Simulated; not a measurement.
# TaW5: one candidate of a structure search, part 2 of 3

The task: take a trial cell of TaW5 to zero force and stress.

DFT PBE, scalar-relativistic, plane waves, PAW. Earlier steps stand in the parts before.

## Step 3: Coarse relaxation

input.yaml reads:

```yaml
crystal:
  lattice:
    - [3.25436838, 0.0, 0.0]
    - [0.0, 3.25436838, 0.0]
    - [0.0, 0.0, 9.76310515]
  atoms:
    - { symbol: Ta, position: [0.0, 0.0, 0.0] }
    - { symbol: W, position: [0.5, 0.5, 0.16666667] }
    - { symbol: W, position: [0.0, 0.0, 0.33333333] }
    - { symbol: W, position: [0.5, 0.5, 0.5] }
    - { symbol: W, position: [0.0, 0.0, 0.66666667] }
    - { symbol: W, position: [0.5, 0.5, 0.83333333] }
basis:
  ecutwfc: 420
kpoints:
  mp_grid: { grid: [6, 6, 2] }
hamiltonian:
  xc: pbe
scf:
  occupations: { method: gaussian, width: 0.1 }
  lower_state_search: "off"
output:
  forces: true
  stress: true
  eigenvalues: true
relax:
  adjacent_minimum: "off"
  f_tol: 0.04
  max_steps: 70
  cell: { stress_tol: 0.4 }
```

Launch:

```sh
$ dft run input.yaml --threads 1 --pin off --max-ram 2560MiB --backend cpu --events-out ev --progress --plain --runs-dir out
```

Output:

```text
Warning: RAYON_NUM_THREADS=1 ignored (pool sized by the plan → 1); use --threads N
Engine: dft, x86_64-unknown-linux-gnu
Pseudopotentials: kind: paw
Pseudopotential: Ta, paw, valence charge 13, recommended cutoff 420 eV (normal), Ta.paw
Pseudopotential: W, paw, valence charge 14, recommended cutoff 420 eV (normal), W.paw
Functional definition: PBE
  parameter kappa = 0.804
  parameter beta = 0.06672455060314922
  exchange = pbe_x(kappa = kappa, mu = beta*pi^2/3)
  correlation = pbe_c(beta = beta)
Crystal: 6 atoms, lattice volume = 103.400 Å³
Basis set: ecut = 420 eV, 2057 PW (Γ), exchange–correlation on 48×48×144 points (8 copies of the dense FFT grid, shifted against one another)
Bands: 50, of which v1, the nominal top of the filled ones, is band 42 counted from 1 (41 counted from 0)
Symmetry: 16 space group operations
Space group: P4/mmm (ITA 123), of the structure as read, at distance tolerance 4.7e-5 Å
k-points: 20 of 72
Non-local potential: Ta, projectors of the file, l = 0: 3, l = 1: 2, l = 2: 2, l = 3: 1
Non-local potential: W, projectors of the file, l = 0: 3, l = 1: 2, l = 2: 2, l = 3: 1
PAW form: soft (Blöchl's): semilocal exchange-correlation on the pseudo side does not see the compensation charge
PAW one-centre angular grid: Ta, 590 points (default); XC on 64 Gauss nodes
PAW one-centre angular grid: W, 590 points (default); XC on 64 Gauss nodes
Initial density: superposition of atomic densities (neutral atoms: chi_scale 0, normalization atom), corrected by the library's trained network
Initial wavefunctions: pseudopotential atomic-orbital guess
Functional: x = pbe(κ = 0.804, μ = 0.2195149727645171), c = pbe(β = 0.06672455060314922)
SCF iter   1: F=—  HF=-61856.506465 eV  |F-HF|=—  |Δ(HF+E_count)|=         —  Δρ=4.01e-3  dr2=4.51e-2  ethr=1.77e-3  ⟨swp⟩=4.0  Hψ=3564  notcnv=0
preconditioner: auto → Kerker (q_TF=auto, 2.630 Å⁻¹)  [metal: Δε(μ)=0.063 eV  Ē_g=4.737 eV  σ=0.100 eV  W_gap=0.35  n_scr=28 (ndim 8)  ℏωp=21.6 eV  f_vac=0.000  D(μ)=4.58/eV (n_scr^D=48)]
SCF iter   2: F=—  HF=-61856.501911 eV  |F-HF|=—  |Δ(HF+E_count)|=   4.55e-3  Δρ=2.16e-3  dr2=1.28e-2  ethr=5.43e-5  ⟨swp⟩=1.0  Hψ=1160  notcnv=0
SCF iter   3: F=—  HF=-61856.500316 eV  |F-HF|=—  |Δ(HF+E_count)|=   1.59e-3  Δρ=3.03e-4  dr2=1.82e-4  ethr=1.54e-5  ⟨swp⟩=2.0  Hψ=1242  notcnv=0
SCF iter   4: F=—  HF=-61856.500274 eV  |F-HF|=—  |Δ(HF+E_count)|=   4.26e-5  Δρ=5.46e-5  dr2=5.71e-6  ethr=2.20e-7  ⟨swp⟩=2.0  Hψ=1294  notcnv=0
SCF iter   5: F=—  HF=-61856.500286 eV  |F-HF|=—  |Δ(HF+E_count)|=   1.22e-5  Δρ=1.46e-5  dr2=3.51e-7  ethr=6.88e-9  ⟨swp⟩=2.0  Hψ=1320  notcnv=0
SCF iter   6: F=-61856.500286 eV  HF=-61856.500286 eV  |F-HF|=7.00e-9  |Δ(HF+E_count)|=   5.11e-8  Δρ=2.73e-6  dr2=1.17e-8  ethr=1.20e-10  ⟨swp⟩=9.4  Hψ=3964  notcnv=0
SCF 1 converged in 6 iterations: F = -61856.500286 eV  dr2 = 1.17e-8
relax step   1: F+E_penalty+E_count = -61856.50028604 eV  Δ(F+E_penalty+E_count) = +0.000e0 eV  max|allowed force component| = 9.109e-1 eV/Å  Δτ_max = 0.0000 Å  P = -12.886 GPa  Ω = 103.400 Å³  (6 SCF iters, dr2 threshold 1.00e-7 eV, accepted)
Crystal: 6 atoms, lattice volume = 89.120 Å³
Basis set: ecut = 420 eV, 1751 PW (Γ), exchange–correlation on 48×48×144 points (8 copies of the dense FFT grid, shifted against one another)
Initial density: handed on by an earlier stage of this run
Initial wavefunctions: those handed on with the density
SCF iter   1: F=—  HF=-61855.806114 eV  |F-HF|=—  |Δ(HF+E_count)|=         —  Δρ=1.83e-2  dr2=2.99e0  ethr=3.10e-3  ⟨swp⟩=9.7  Hψ=4319  notcnv=0
preconditioner: auto → Kerker (q_TF=auto, 2.696 Å⁻¹)  [metal: Δε(μ)=0.054 eV  Ē_g=5.545 eV  σ=0.100 eV  W_gap=0.30  n_scr=26 (ndim 8)  ℏωp=23.3 eV  f_vac=0.000  D(μ)=2.37/eV (n_scr^D=18)]
SCF iter   2: F=—  HF=-61855.698614 eV  |F-HF|=—  |Δ(HF+E_count)|=   1.07e-1  Δρ=1.10e-2  dr2=1.20e0  ethr=3.10e-3  ⟨swp⟩=1.0  Hψ=1160  notcnv=0  defer=1
SCF iter   3: F=—  HF=-61855.625886 eV  |F-HF|=—  |Δ(HF+E_count)|=   7.27e-2  Δρ=1.64e-3  dr2=7.41e-3  ethr=1.45e-3  ⟨swp⟩=2.5  Hψ=1164  notcnv=0  defer=2
SCF iter   4: F=—  HF=-61855.624579 eV  |F-HF|=—  |Δ(HF+E_count)|=   1.31e-3  Δρ=3.64e-4  dr2=3.20e-4  ethr=8.92e-6  ⟨swp⟩=2.0  Hψ=1454  notcnv=0  defer=42
SCF iter   5: F=—  HF=-61855.624509 eV  |F-HF|=—  |Δ(HF+E_count)|=   7.00e-5  Δρ=6.59e-5  dr2=2.63e-6  ethr=3.85e-7  ⟨swp⟩=2.0  Hψ=1262  notcnv=0  defer=54
SCF iter   6: F=-61855.624509 eV  HF=-61855.624509 eV  |F-HF|=2.00e-8  |Δ(HF+E_count)|=   3.24e-8  Δρ=1.28e-5  dr2=8.99e-8  ethr=7.23e-10  ⟨swp⟩=11.2  Hψ=4646  notcnv=0
SCF 2 converged in 6 iterations: F = -61855.624509 eV  dr2 = 8.99e-8
relax step   2: F+E_penalty+E_count = -61855.62450882 eV  Δ(F+E_penalty+E_count) = +8.758e-1 eV  max|allowed force component| = 2.385e0 eV/Å  Δτ_max = 0.1348 Å  P = +36.357 GPa  Ω = 89.120 Å³  energy of the carried Pulay correction = +5.990e-3 eV  (6 SCF iters, dr2 threshold 6.00e-7 eV, rejected (line search))
Crystal: 6 atoms, lattice volume = 99.235 Å³
Basis set: ecut = 420 eV, 1921 PW (Γ), exchange–correlation on 48×48×144 points (8 copies of the dense FFT grid, shifted against one another)
iter 1 solved again at ethr=2.75e-3 eV; its pass at ethr=3.10e-3 eV (dr2=2.28e0 eV) is discarded
SCF iter   1: F=—  HF=-61856.876335 eV  |F-HF|=—  |Δ(HF+E_count)|=         —  Δρ=1.42e-2  dr2=2.29e0  ethr=2.75e-3  ⟨swp⟩=1.0  Hψ=4984  notcnv=0
preconditioner: auto → Kerker (q_TF=auto, 2.648 Å⁻¹)  [metal: Δε(μ)=0.055 eV  Ē_g=4.954 eV  σ=0.100 eV  W_gap=0.28  n_scr=28 (ndim 8)  ℏωp=22.1 eV  f_vac=0.000  D(μ)=2.66/eV (n_scr^D=18)]
SCF iter   2: F=—  HF=-61856.801330 eV  |F-HF|=—  |Δ(HF+E_count)|=   7.50e-2  Δρ=8.48e-3  dr2=8.86e-1  ethr=2.75e-3  ⟨swp⟩=1.0  Hψ=1000  notcnv=0
SCF iter   3: F=—  HF=-61856.752459 eV  |F-HF|=—  |Δ(HF+E_count)|=   4.89e-2  Δρ=1.28e-3  dr2=5.96e-3  ethr=1.07e-3  ⟨swp⟩=2.5  Hψ=1197  notcnv=0
SCF iter   4: F=—  HF=-61856.751705 eV  |F-HF|=—  |Δ(HF+E_count)|=   7.54e-4  Δρ=2.92e-4  dr2=1.51e-4  ethr=7.18e-6  ⟨swp⟩=2.0  Hψ=1472  notcnv=0  defer=2
SCF iter   5: F=—  HF=-61856.751679 eV  |F-HF|=—  |Δ(HF+E_count)|=   2.57e-5  Δρ=4.96e-5  dr2=2.47e-6  ethr=1.82e-7  ⟨swp⟩=2.0  Hψ=1299  notcnv=0  defer=2
SCF iter   6: F=—  HF=-61856.751671 eV  |F-HF|=—  |Δ(HF+E_count)|=   7.61e-6  Δρ=9.73e-6  dr2=4.87e-8  ethr=2.97e-9  ⟨swp⟩=2.0  Hψ=1429  notcnv=0  defer=2
SCF iter   7: F=-61856.751671 eV  HF=-61856.751671 eV  |F-HF|=7.49e-10  |Δ(HF+E_count)|=   9.89e-9  Δρ=1.41e-6  dr2=1.84e-9  ethr=4.63e-12  ⟨swp⟩=9.3  Hψ=4468  notcnv=0
SCF 3 converged in 7 iterations: F = -61856.751671 eV  dr2 = 1.84e-9
relax step   3: F+E_penalty+E_count = -61856.75167149 eV  Δ(F+E_penalty+E_count) = -2.514e-1 eV  max|allowed force component| = 1.896e-1 eV/Å  Δτ_max = 0.0412 Å  P = -2.493 GPa  Ω = 99.235 Å³  energy of the carried Pulay correction = +1.659e-3 eV  (7 SCF iters, accepted)
Crystal: 6 atoms, lattice volume = 98.130 Å³
Basis set: ecut = 420 eV, 1895 PW (Γ), exchange–correlation on 48×48×144 points (8 copies of the dense FFT grid, shifted against one another)
iter 1 solved again at ethr=3.24e-5 eV; its pass at ethr=3.10e-3 eV (dr2=2.69e-2 eV) is discarded
SCF iter   1: F=—  HF=-61856.754639 eV  |F-HF|=—  |Δ(HF+E_count)|=         —  Δρ=2.60e-3  dr2=2.61e-2  ethr=3.24e-5  ⟨swp⟩=1.3  Hψ=4595  notcnv=0
preconditioner: auto → Kerker (q_TF=auto, 2.653 Å⁻¹)  [metal: Δε(μ)=0.008 eV  Ē_g=5.019 eV  σ=0.100 eV  W_gap=0.04  n_scr=28 (ndim 8)  ℏωp=22.2 eV  f_vac=0.000  D(μ)=3.33/eV (n_scr^D=26)]
SCF iter   2: F=—  HF=-61856.753671 eV  |F-HF|=—  |Δ(HF+E_count)|=   9.68e-4  Δρ=1.51e-3  dr2=9.58e-3  ethr=3.15e-5  ⟨swp⟩=1.0  Hψ=1000  notcnv=0
SCF iter   3: F=—  HF=-61856.753114 eV  |F-HF|=—  |Δ(HF+E_count)|=   5.57e-4  Δρ=1.65e-4  dr2=7.63e-5  ethr=1.15e-5  ⟨swp⟩=1.4  Hψ=1026  notcnv=0
SCF iter   4: F=—  HF=-61856.753107 eV  |F-HF|=—  |Δ(HF+E_count)|=   7.40e-6  Δρ=3.65e-5  dr2=2.45e-6  ethr=9.20e-8  ⟨swp⟩=2.0  Hψ=1315  notcnv=0
iter 5 did not close the SCF: its close was put off for the readings that it lacked (scf_convergence_deferred on its scf_iter line)
SCF iter   5: F=-61856.753106 eV  HF=-61856.753107 eV  |F-HF|=3.77e-8  |Δ(HF+E_count)|=   3.53e-7  Δρ=7.62e-6  dr2=7.01e-8  ethr=2.95e-9  ⟨swp⟩=2.0  Hψ=1314  notcnv=0
SCF iter   6: F=-61856.753107 eV  HF=-61856.753107 eV  |F-HF|=2.19e-9  |Δ(HF+E_count)|=   6.29e-9  Δρ=1.55e-6  dr2=3.49e-9  ethr=8.45e-11  ⟨swp⟩=3.0  Hψ=3416  notcnv=0
the search or the solves at the SCF's close seem to have found levels that the self-consistency loop had missed (the run counts 1). By its estimate they hold under 1e-12 electrons; where the run keeps them, the occupations were computed again with them
SCF 4 converged in 6 iterations: F = -61856.753107 eV  dr2 = 3.49e-9
relax step   4: F+E_penalty+E_count = -61856.75310652 eV  Δ(F+E_penalty+E_count) = -1.435e-3 eV  max|allowed force component| = 1.145e-1 eV/Å  Δτ_max = 0.0083 Å  P = +0.661 GPa  Ω = 98.130 Å³  energy of the carried Pulay correction = +2.111e-3 eV  (6 SCF iters, dr2 threshold 6.00e-7 eV, accepted)
Crystal: 6 atoms, lattice volume = 98.311 Å³
Basis set: ecut = 420 eV, 1897 PW (Γ), exchange–correlation on 48×48×144 points (8 copies of the dense FFT grid, shifted against one another)
iter 1 solved again at ethr=1.59e-6 eV; its pass at ethr=3.10e-3 eV (dr2=1.32e-3 eV) is discarded
SCF iter   1: F=—  HF=-61856.763073 eV  |F-HF|=—  |Δ(HF+E_count)|=         —  Δρ=1.49e-3  dr2=1.32e-3  ethr=1.59e-6  ⟨swp⟩=2.4  Hψ=5236  notcnv=0
preconditioner: auto → Kerker (q_TF=auto, 2.652 Å⁻¹)  [metal: Δε(μ)=0.072 eV  Ē_g=5.011 eV  σ=0.100 eV  W_gap=0.39  n_scr=28 (ndim 8)  ℏωp=22.2 eV  f_vac=0.000  D(μ)=2.86/eV (n_scr^D=18)]
SCF iter   2: F=—  HF=-61856.762991 eV  |F-HF|=—  |Δ(HF+E_count)|=   8.17e-5  Δρ=8.81e-4  dr2=4.83e-4  ethr=1.59e-6  ⟨swp⟩=1.0  Hψ=1000  notcnv=0
SCF iter   3: F=—  HF=-61856.762949 eV  |F-HF|=—  |Δ(HF+E_count)|=   4.28e-5  Δρ=8.38e-5  dr2=4.16e-6  ethr=5.81e-7  ⟨swp⟩=1.7  Hψ=1079  notcnv=0
iter 4 did not close the SCF: its close was put off for the readings that it lacked (scf_convergence_deferred on its scf_iter line)
SCF iter   4: F=-61856.762948 eV  HF=-61856.762948 eV  |F-HF|=9.34e-9  |Δ(HF+E_count)|=   5.63e-7  Δρ=1.24e-5  dr2=8.50e-8  ethr=5.01e-9  ⟨swp⟩=2.0  Hψ=1351  notcnv=0
iter 5 did not close the SCF: its close was put off for the readings that it lacked (scf_convergence_deferred on its scf_iter line)
SCF iter   5: F=-61856.762948 eV  HF=-61856.762948 eV  |F-HF|=5.82e-10  |Δ(HF+E_count)|=   1.44e-9  Δρ=2.30e-6  dr2=3.86e-9  ethr=1.02e-10  ⟨swp⟩=2.4  Hψ=1397  notcnv=0
SCF iter   6: F=-61856.762948 eV  HF=-61856.762948 eV  |F-HF|=6.55e-11  |Δ(HF+E_count)|=  2.84e-10  Δρ=3.17e-7  dr2=1.31e-10  ethr=4.65e-12  ⟨swp⟩=1.4  Hψ=2519  notcnv=0
SCF 5 converged in 6 iterations: F = -61856.762948 eV  dr2 = 1.31e-10
relax step   5: F+E_penalty+E_count = -61856.76294812 eV  Δ(F+E_penalty+E_count) = -9.842e-3 eV  max|allowed force component| = 3.763e-3 eV/Å  Δτ_max = 0.0017 Å  P = +0.096 GPa  Ω = 98.311 Å³  energy of the carried Pulay correction = +2.037e-3 eV  (6 SCF iters, dr2 threshold 6.00e-7 eV, accepted)
Initial wavefunctions: pseudopotential atomic-orbital guess (no wavefunctions were taken with the density)
iter 1 solved again at ethr=6.97e-9 eV; its pass at ethr=3.10e-3 eV (dr2=5.79e-6 eV) is discarded
SCF iter   1: F=—  HF=-61856.760998 eV  |F-HF|=—  |Δ(HF+E_count)|=         —  Δρ=1.30e-4  dr2=2.30e-6  ethr=6.97e-9  ⟨swp⟩=4.2  Hψ=6757  notcnv=0
preconditioner: auto → Kerker (q_TF=auto, 2.652 Å⁻¹)  [metal: Δε(μ)=0.072 eV  Ē_g=5.012 eV  σ=0.100 eV  W_gap=0.39  n_scr=28 (ndim 8)  ℏωp=22.2 eV  f_vac=0.000  D(μ)=2.86/eV (n_scr^D=18)]
SCF iter   2: F=—  HF=-61856.760992 eV  |F-HF|=—  |Δ(HF+E_count)|=   5.83e-6  Δρ=6.94e-5  dr2=6.44e-7  ethr=2.77e-9  ⟨swp⟩=1.0  Hψ=1000  notcnv=0
iter 3 did not close the SCF: its close was put off for the readings that it lacked (scf_convergence_deferred on its scf_iter line)
SCF iter   3: F=-61856.760992 eV  HF=-61856.760992 eV  |F-HF|=1.96e-10  |Δ(HF+E_count)|=   2.18e-7  Δρ=3.08e-6  dr2=3.68e-9  ethr=7.75e-10  ⟨swp⟩=2.5  Hψ=1759  notcnv=0
iter 4 did not close the SCF: its close was put off for the readings that it lacked (scf_convergence_deferred on its scf_iter line)
SCF iter   4: F=-61856.760992 eV  HF=-61856.760992 eV  |F-HF|=5.09e-11  |Δ(HF+E_count)|=  7.28e-11  Δρ=5.72e-7  dr2=1.95e-10  ethr=4.44e-12  ⟨swp⟩=2.2  Hψ=1266  notcnv=0
iter 5 did not close the SCF: its close was put off for the readings that it lacked (scf_convergence_deferred on its scf_iter line)
SCF iter   5: F=-61856.760992 eV  HF=-61856.760992 eV  |F-HF|=7.28e-12  |Δ(HF+E_count)|=  3.64e-11  Δρ=6.78e-8  dr2=3.13e-12  ethr=1.00e-12  ⟨swp⟩=1.1  Hψ=1002  notcnv=0
SCF iter   6: F=-61856.760992 eV  HF=-61856.760992 eV  |F-HF|=2.18e-11  |Δ(HF+E_count)|=  2.18e-11  Δρ=1.33e-8  dr2=1.46e-13  ethr=1.00e-12  ⟨swp⟩=1.6  Hψ=2140  notcnv=0
SCF 6 converged in 6 iterations: F = -61856.760992 eV  dr2 = 1.46e-13
relax step   6: F+E_penalty+E_count = -61856.76099213 eV  Δ(F+E_penalty+E_count) = +1.956e-3 eV  max|allowed force component| = 3.634e-3 eV/Å  Δτ_max = 0.0000 Å  P = +0.093 GPa  Ω = 98.311 Å³  stress off target by 1.57e-1 GPa  SCF on the basis re-selected at this cell (its energy is not comparable with the rows above)  (6 SCF iters)
basis re-selected at this cell: Δ(F+E_penalty+E_count) = +1.956e-3 eV, ΔP = -0.002 GPa vs the last step (what re-selecting the basis moved, of the pressure what is left beyond the Pulay correction that the steps carried, after the strain that the cell walked since its last selection, with what the two solves' SCF thresholds leave and, on support functions, any second-order correction that the steps lacked; it is no measure of the basis error at this ecutwfc). This SCF's stress stands 1.57e-1 GPa from its target on what of the cell is left free (relax.cell.stress_tol is 4.00e-1 GPa) and its largest allowed force component is 3.63e-3 eV/Å (relax.f_tol is 4.00e-2 eV/Å): within both
SCF converged after 6 iterations
Free energy (F): -61856.760992 eV
Harris-Foulkes:  -61856.760992 eV  (|F-HF|=2.18e-11)
Internal energy: -61856.746685 eV  (E = F + TS)
E sigma→0 (E₀):  -61856.753838 eV
Entropy (-TS):   -0.014308 eV (-2.385 meV/atom)
Fermi energy:    21.449650 eV
--- Per-component energies (eV) ---
  E_band       = -538.995631
  E_kinetic    = 2613.718149
  E_local      = -3638.127102  (includes V_loc(G=0)·N_el)
  E_nonlocal   = 17.493784
  E_hartree    = 1301.612789
  E_xc         = -1552.742125
  E_vxc        = -1397.495625  (∫ρ·V_xc dr)
  E_paw        = -51208.997525  (= ΣΔE_a)
  E_vpaw       = -737.810257  (= ΣTr[D̂ρ^β])
  E_aug_tail   = -0.000158  (compensation charges beyond the density's cutoff)
  E_ewald      = -9389.704496
  E_smearing   = -0.014308  (= −TS)
  E_closure    = -0.000000  (closes the sum)
  Σ components = -61856.760992   (vs F -61856.760992, Δ=0.00e0)
--- Forces (eV/Å), atoms counted from 1 ---
  atom   1  Ta    -0.00000000    -0.00000000     0.00000000
  atom   2  W      0.00000000     0.00000000     0.00363385
  atom   3  W      0.00000000     0.00000000     0.00054260
  atom   4  W     -0.00000000    -0.00000000     0.00000000
  atom   5  W      0.00000000     0.00000000    -0.00054260
  atom   6  W      0.00000000     0.00000000    -0.00363385
  max |Σ_I F_I| component: 9.86e-30 eV/Å
--- Stress (GPa, compression-positive) ---
        0.156605       0.000000       0.000000
        0.000000       0.156605       0.000000
        0.000000       0.000000      -0.033353
  P = ⅓ Tr σ = 0.0933 GPa (0.933 kbar)
--- Band table (eV; the first three rows and the last of 20) ---
  k-point 0: bands = ["-52.4572", "-52.3728", "-52.3086", "-52.0707", "-52.0681", "-45.8682", "-16.9286", "-16.8830", "-16.8830", "-16.7961", "-16.6544", "-16.6544", "-16.5484", "-16.3911", "-16.3911", "-16.2995", "-16.1326", "-16.1326", "-16.1284", "-16.0900", "-16.0900", "-12.4532", "-12.2656", "-12.2656", "12.3349", "14.6002", "14.7860", "16.1668", "16.1823", "17.3951", "17.4040", "17.5205", "17.8015", "20.4770", "20.4770", "20.6337", "20.6518", "20.6518", "21.0319", "21.0319", "21.1177", "21.2677", "21.6733", "22.2976", "22.7293", "22.7293", "23.0754", "23.0754", "24.0596", "24.1156"]
  k-point 1: bands = ["-52.4571", "-52.3729", "-52.3085", "-52.0710", "-52.0678", "-45.8682", "-16.9303", "-16.8818", "-16.8818", "-16.7826", "-16.6593", "-16.6593", "-16.5786", "-16.3820", "-16.3820", "-16.2651", "-16.1501", "-16.1501", "-16.1444", "-16.0782", "-16.0782", "-12.4535", "-12.2656", "-12.2656", "12.8120", "13.1687", "16.3391", "16.4769", "16.6353", "16.6970", "16.7603", "16.9366", "19.0770", "19.3199", "20.4496", "20.4496", "20.6976", "20.6976", "20.7355", "21.2786", "21.3237", "21.3237", "21.6834", "21.6834", "23.0015", "23.1212", "23.3393", "23.6022", "24.1649", "24.7085"]
  k-point 2: bands = ["-52.4445", "-52.3683", "-52.3147", "-52.0714", "-52.0687", "-45.8654", "-16.9994", "-16.9945", "-16.8326", "-16.7749", "-16.7269", "-16.6254", "-16.4870", "-16.4788", "-16.3905", "-16.2107", "-16.2034", "-16.1524", "-16.1371", "-16.1267", "-16.0796", "-12.4388", "-12.3341", "-12.2653", "12.9773", "14.9278", "15.1030", "16.5034", "16.6563", "17.2319", "17.4668", "18.0669", "18.3405", "19.6585", "19.6776", "19.9891", "20.0496", "20.6647", "20.6846", "20.9256", "21.4167", "21.5254", "22.0668", "22.0961", "22.6320", "22.7142", "23.1849", "23.2416", "23.4975", "24.4205"]
  k-point 19: bands = ["-52.3733", "-52.3504", "-52.3463", "-52.0652", "-52.0627", "-45.8443", "-17.2131", "-17.2131", "-16.9326", "-16.9326", "-16.6589", "-16.6472", "-16.5581", "-16.5581", "-16.5393", "-16.3536", "-16.3041", "-16.2693", "-16.2693", "-16.1231", "-16.1231", "-12.5048", "-12.5048", "-12.4271", "16.1615", "16.2200", "16.5651", "16.5914", "18.2019", "18.2019", "18.4022", "18.4022", "18.9293", "18.9660", "18.9660", "19.0223", "19.1083", "19.1083", "21.4949", "21.4949", "21.6962", "21.6962", "23.9423", "23.9621", "24.4440", "24.4822", "24.7033", "24.7173", "24.7830", "24.9128"]
--- Relaxed structure (5 steps of the walk, 4 accepted, 1 SCFs on fresh bases) ---
  F+E_penalty+E_count = -61856.76099213 eV   max|allowed force component| = 3.634e-3 eV/Å   (the final SCF, on the basis selected at the relaxed cell)
  cell:  # Å, volume = 98.3110 Å³
    - [3.192587836527617, -4.6737783403306055e-34, 0.0]
    - [-4.6737783403306055e-34, 3.192587836527617, 0.0]
    - [0.0, 0.0, 9.645312900955943]
  atoms:
    - { symbol: Ta, position: [9.229511888328725e-35, 7.012194379778034e-36, 2.961358859578275e-20] }
    - { symbol: W, position: [0.5, 0.5, 0.1715633996369983] }
    - { symbol: W, position: [-1.4968338002987725e-35, 7.705708109646188e-38, 0.3347050945918602] }
    - { symbol: W, position: [0.5, 0.5, 0.5] }
    - { symbol: W, position: [-1.4968338002987725e-35, -8.47627892061081e-37, 0.6652949054081396] }
    - { symbol: W, position: [0.5, 0.5, 0.8284366003630017] }
```

Run time: 73 s. Hardware: 1 thread of Intel Xeon at 2.50GHz (Skylake/Cascade Lake), shared host; peak memory 0.44 GiB.

Relaxation path:

| step | energy from step 1 (eV/cell) | largest force component (eV/Å) | pressure (GPa) | volume (Å³) |
| --- | --- | --- | --- | --- |
| 1 | 0.0000 | 0.9109 | -12.89 | 103.40 |
| 2 | 0.8758 | 2.3851 | 36.36 | 89.12 |
| 3 | -0.2514 | 0.1896 | -2.49 | 99.24 |
| 4 | -0.2528 | 0.1145 | 0.66 | 98.13 |
| 5 | -0.2627 | 0.0038 | 0.10 | 98.31 |
| 6 | -0.2607 | 0.0036 | 0.09 | 98.31 |

Step 1 is the start. Step 6 repeats the geometry before it on a plane-wave basis chosen anew for that cell, so its energy need not be comparable with the rows above. Step 2 was tried and not accepted.

|  | before | after | change |
| --- | --- | --- | --- |
| a (Å) | 3.254 | 3.193 | -1.9 % |
| b (Å) | 3.254 | 3.193 | -1.9 % |
| c (Å) | 9.763 | 9.645 | -1.2 % |
| volume (Å³/atom) | 17.23 | 16.39 | -4.9 % |
| shortest distance (Å) | 2.818 | 2.752 | -2.4 % |
| space group (0.01 Å) | P4/mmm | P4/mmm | same |

The run keeps the 16 symmetry operations of the start, so it could not have lowered the symmetry.

[end of part 2 of 3]
